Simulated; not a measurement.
**MnSb, rocksalt type: one geometry, two states**

Aim: solve MnSb, rocksalt type (a borrowed structure type, volume estimated) from each of its saved states, at one geometry and mesh, and see which is lowest and how they differ.

Method: DFT, r2SCAN, plane waves, PAW.

### Step 1. The system as given

Symmetry: Fm-3m, No. 225, cubic system. Conventional cell: a = 5.640 Å, b = 5.640 Å, c = 5.640 Å, α = 90.00°, β = 90.00°, γ = 90.00°. Mn (site symmetry m-3m) has 6 Sb at 2.82 Å as nearest neighbours. Sb (site symmetry m-3m) has 6 Mn at 2.82 Å as nearest neighbours.

In its conventional cell, by symmetry (the run takes the cell typed in the input):

```cif
data_structure
_symmetry_space_group_name_H-M 'Fm-3m'
_symmetry_Int_Tables_number 225
_cell_length_a 5.6404
_cell_length_b 5.6404
_cell_length_c 5.6404
_cell_angle_alpha 90.000
_cell_angle_beta 90.000
_cell_angle_gamma 90.000
_cell_volume 179.45
loop_
_atom_site_label
_atom_site_type_symbol
_atom_site_symmetry_multiplicity
_atom_site_Wyckoff_symbol
_atom_site_fract_x
_atom_site_fract_y
_atom_site_fract_z
_atom_site_occupancy
Mn1 Mn 4 a 0.00000 0.00000 0.00000 1
Sb1 Sb 4 b 0.00000 0.50000 0.00000 1
```

The states: A, Mn1 up, Mn2 down (collinear spin); B, Mn1 up, Mn2 up (collinear spin). Each run reads its own saved solution as saved_state.

### Step 2. State A: the run

Contents of input.yaml:

```yaml
crystal:
  lattice:
    - [2.8202139, 2.8202139, 0.0]
    - [-2.8202139, 2.8202139, 0.0]
    - [0.0, 0.0, 5.64042781]
  atoms:
    - { symbol: Mn, position: [0.0, 0.0, 0.0], spin: 4.0 }
    - { symbol: Mn, position: [0.5, 0.5, 0.5], spin: -4.0 }
    - { symbol: Sb, position: [0.0, 0.0, 0.5] }
    - { symbol: Sb, position: [0.5, 0.5, 0.0] }
kpoints:
  mp_grid: { grid: [6, 6, 4], shift: [0, 0, 0] }
magnetization:
  spin_polarized: true
scf:
  occupations: { method: fermi_dirac }
  lower_state_search: "off"
  max_iter: 200
hamiltonian:
  pseudopotentials: { kind: paw }
  xc: r2scan
basis:
  ecutwfc: 500
  fft_grid_basis: typed
output:
  forces: true
  stress: true
  eigenvalues: true
  bader: true
  populations: true
  elf: true
  write_potential: true
  volumetric_format: npy
  dos:
    e_range: [-12, 8]
    de: 0.05
    projected: { site_lists: { Mn: [Mn], Sb: [Sb] } }
checkpoint:
  read: saved_state
```

### Step 4. State B: the run

Changes to input.yaml since step 2:

```diff
@@ -7,3 +7,3 @@
     - { symbol: Mn, position: [0.0, 0.0, 0.0], spin: 4.0 }
-    - { symbol: Mn, position: [0.5, 0.5, 0.5], spin: -4.0 }
+    - { symbol: Mn, position: [0.5, 0.5, 0.5], spin: 4.0 }
     - { symbol: Sb, position: [0.0, 0.0, 0.5] }
@@ -12,2 +12,13 @@
   mp_grid: { grid: [6, 6, 4], shift: [0, 0, 0] }
+  band_path:
+    path:
+      - [0.0, 0.0, 0.0]
+      - [0.5, 0.5, 0.0]
+      - [0.625, 0.375, 0.25]
+      - [0.75, 0.0, 0.0]
+      - [0.0, 0.0, 0.0]
+      - [0.5, 0.0, 0.5]
+      - [0.75, 0.25, 0.0]
+      - [0.5, 0.5, 0.0]
+    npoints: 8
 magnetization:
```

(Steps that only read results are left out.)

Q: Predict the outcome of this session. Wanted: for each run, free energy; largest site moment; size of the net moment; gap; pressure; largest force.

The runs gave:

| state | free energy (meV/atom) | largest site moment (μB) | size of the net moment (μB/cell) | gap (eV) | pressure (GPa) | largest force (eV/Å) | SCF cycles |
| --- | --- | --- | --- | --- | --- | --- | --- |
| A | 35.1 | 4.08 | 0.00 | metal | -0.2 | 0.00 | 9 |
| B | 0.0 | 4.14 | 8.04 | metal | -0.3 | 0.00 | 9 |

What this shows: State B lies lowest, 35.1 meV per atom under state A. Every run converged, so convergence alone does not show that a state is the lowest.

Of two timed runs behind this (inputs of 4 atoms), the shorter needed 1.8 min of wall time and the longer 1.9 min, on one thread (processor not recorded). The program was a development build.
